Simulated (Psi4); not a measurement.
**HF/3-21G run of CdHOF (SMILES [OH][Cd][F])**

Aim: the vertical ionisation energy of CdHOF at HF/3-21G, from 2 runs. 

Program for the calculation: Psi4 1.11.

1 further run of the same task is left out (it didn't finish).

### Step 1. The structure to begin with

CdHOF has 4 atoms, charge 0, and is taken as a singlet. SMILES: `[OH][Cd][F]`. The shape is that of a PBE0-D4/def2-TZVP optimisation.

Bond lengths: O1–Cd2 1.952 Å, Cd2–F3 1.928 Å, O1–H4 0.960 Å. Angles: O1–Cd2–F3 176.2°, Cd2–O1–H4 112.1°.

### Step 2. A single-point energy at HF/3-21G

The input, input.dat:

```
memory 1600 MB

molecule m {
  O     -0.855700     0.706600    -0.796900
  Cd     0.572200    -0.196100     0.181200
  F      2.065500    -1.026500     1.074500
  H     -1.726600     0.455700    -0.479200
  symmetry c1
}

set basis 3-21G
set reference rhf
set puream true
set e_convergence 1e-09
set d_convergence 1e-08
set scf_type pk

result, w = energy("scf", return_wfn=True)
oeprop(w, "MULLIKEN_CHARGES", "DIPOLE", "LOWDIN_CHARGES")
print_variables()
```

On the command line:

```sh
$ psi4 -i input.dat -o output.dat -n 1
```

output.dat:

```text
[...]
  Running in c1 symmetry.
[...]
  Nuclear repulsion =  248.236290119525790
[...]
  Multiplicity = 1
[...]
  Nalpha       = 33
  Nbeta        = 33
[...]
    Number of basis functions: 56
[...]
   @RHF iter   1: -5613.01468201505304   -3.54172e+00   2.64475e-02 DIIS/ADIIS
[...]
   @RHF iter  12: -5613.76801878064362   -2.72848e-12   5.64636e-09 DIIS
[...]
    Orbital Energies [Eh]
    ---------------------
    Doubly Occupied:
       1A   -949.684533     2A   -141.538713     3A   -131.263258
       4A   -131.263156     5A   -131.260633     6A    -27.767691
       7A    -26.012313     8A    -23.325882     9A    -23.325472
      10A    -23.316879    11A    -20.388573    12A    -16.143778
      13A    -16.143778    14A    -16.137549    15A    -16.137384
      16A    -16.133928    17A     -4.500203    18A     -3.004891
      19A     -3.004072    20A     -2.995912    21A     -1.411312
      22A     -1.244784    23A     -0.825483    24A     -0.825095
      25A     -0.823898    26A     -0.821473    27A     -0.817777
      28A     -0.567126    29A     -0.501316    30A     -0.498083
      31A     -0.490731    32A     -0.430021    33A     -0.429233
[...]
  @RHF Final Energy: -5613.76801878064362
   => Energetics <=
    Nuclear Repulsion Energy =            248.2362901195257905
    One-Electron Energy =               -8257.9387596918295458
    Two-Electron Energy =                2395.9344507916598559
    Total Energy =                      -5613.7680187806436152
[...]
 Multipole Moments:
 ------------------------------------------------------------------------------------
     Multipole            Electronic (a.u.)      Nuclear  (a.u.)        Total (a.u.)
 ------------------------------------------------------------------------------------
 L = 1.  Multiply by 2.5417464519 to convert [e a0] to [Debye]
 Dipole X            :          2.3670712           -3.2078705           -0.8407993
 Dipole Y            :         -1.4643126            1.3219146           -0.1423980
 Dipole Z            :          1.5846916           -1.3918975            0.1927941
 Magnitude           :                                                    0.8742941
[...]
  Mulliken Charges: (a.u.)
   Center  Symbol    Alpha    Beta     Spin     Total
       1     O     4.40422  4.40422  0.00000 -0.80845
       2    CD    23.48554 23.48554  0.00000  1.02891
       3     F     4.78356  4.78356  0.00000 -0.56713
       4     H     0.32667  0.32667  0.00000  0.34666
   Total alpha = 33.00000, Total beta = 33.00000, Total charge = -0.00000
  Lowdin Charges: (a.u.)
   Center  Symbol    Alpha    Beta     Spin     Total
       1     O     4.28812  4.28812  0.00000 -0.57623
       2    CD    23.59666 23.59666  0.00000  0.80668
[...]
```

Wall time 1.2 s (1 thread of Intel Xeon 6975P-C (Granite Rapids), shared host); peak memory 0.2 GiB.

### Step 3. The doublet cation, same level

The input, job.py:

```python
import psi4

psi4.set_memory(1600000000)
psi4.set_num_threads(1)
psi4.set_output_file('run.log', False)

mol = psi4.geometry("""
1 2
O     -0.855700     0.706600    -0.796900
Cd     0.572200    -0.196100     0.181200
F      2.065500    -1.026500     1.074500
H     -1.726600     0.455700    -0.479200
symmetry c1
""")

psi4.set_options({
    'basis': '3-21G',
    'reference': 'uhf',
    'puream': True,
    'e_convergence': 1e-09,
    'd_convergence': 1e-08,
    'scf_type': 'pk',
    'maxiter': 200,
})

E, wfn = psi4.energy("scf", return_wfn=True)
psi4.oeprop(wfn, "WIBERG_LOWDIN_INDICES", "DIPOLE", "LOWDIN_CHARGES")
print('E =', round(E, 9))
```

On the command line:

```sh
$ python job.py
```

run.log:

```text
[...]
  Running in c1 symmetry.
[...]
  Nuclear repulsion =  248.236290119525790
[...]
  Multiplicity = 2
[...]
  Nalpha       = 33
  Nbeta        = 32
[...]
    Number of basis functions: 56
[...]
   @UHF iter   1: -5612.59620747570170   -3.12325e+00   2.75101e-02 DIIS/ADIIS
[...]
   @UHF iter  15: -5613.45336481072081    0.00000e+00   5.10943e-09 DIIS
[...]
   @S^2 Observed:                7.542775773E-01
[...]
    Orbital Energies [Eh]
    ---------------------
    Alpha Occupied:
       1A   -949.946324     2A   -141.800099     3A   -131.524678
       4A   -131.524454     5A   -131.522374     6A    -28.029711
       7A    -26.205254     8A    -23.587641     9A    -23.587197
      10A    -23.579908    11A    -20.902427    12A    -16.405458
      13A    -16.405458    14A    -16.400161    15A    -16.399680
      16A    -16.397509    17A     -4.764799    18A     -3.268198
      19A     -3.267459    20A     -3.265162    21A     -1.763569
      22A     -1.593277    23A     -1.128471    24A     -1.098978
      25A     -1.092213    26A     -1.085345    27A     -1.085273
      28A     -1.005327    29A     -0.992853    30A     -0.903149
      31A     -0.679762    32A     -0.679255    33A     -0.666937
[...]
  @UHF Final Energy: -5613.45336481072081
   => Energetics <=
    Nuclear Repulsion Energy =            248.2362901195257905
    One-Electron Energy =               -8239.5876624364609597
    Two-Electron Energy =                2377.8980075062145261
    Total Energy =                      -5613.4533648107208137
  UHF NO Occupations:
  HONO-2 :   31  A 1.9992172
  HONO-1 :   32  A 1.9988756
[...]
 Multipole Moments:
 ------------------------------------------------------------------------------------
     Multipole            Electronic (a.u.)      Nuclear  (a.u.)        Total (a.u.)
 ------------------------------------------------------------------------------------
 L = 1.  Multiply by 2.5417464519 to convert [e a0] to [Debye]
 Dipole X            :          0.1214288           -3.2078705           -3.0864417
 Dipole Y            :         -0.3041057            1.3219146            1.0178089
 Dipole Z            :          0.3424054           -1.3918975           -1.0494921
 Magnitude           :                                                    3.4151854
[...]
```

The script printed:

```text
E = -5613.453364811
```

Wall time 1.3 s (1 thread of Intel Xeon 6975P-C (Granite Rapids), shared host); peak memory 0.2 GiB.

### Step 4. Summary of results

Level: HF/3-21G.

```
                                          quantity           value
                       singlet CdHOF: total energy  -5613.76802 Eh
                      singlet CdHOF: dipole moment          2.22 D
                        singlet CdHOF: HOMO energy       -11.68 eV
                        singlet CdHOF: LUMO energy         0.97 eV
                      singlet CdHOF: HOMO–LUMO gap        12.65 eV
                      doublet cation: total energy  -5613.45336 Eh
doublet cation: HOMO energy (highest over α and β)       -18.15 eV
 doublet cation: LUMO energy (lowest over α and β)        -6.38 eV
                              doublet cation: ⟨S²⟩           0.754
vertical ionisation energy (to the doublet cation)        8.562 eV
```

Removing an electron at fixed nuclei costs 8.56 eV (197 kcal/mol). −ε(HOMO) before ionisation, 11.68 eV, is 3.12 eV above this ionisation energy. Mulliken charges (singlet CdHOF) run from -0.81 on O1 to +1.03 on Cd2. Relativity is left out (singlet CdHOF) although the molecule holds a heavy atom. Relativity is left out (doublet cation) although the molecule holds a heavy atom.
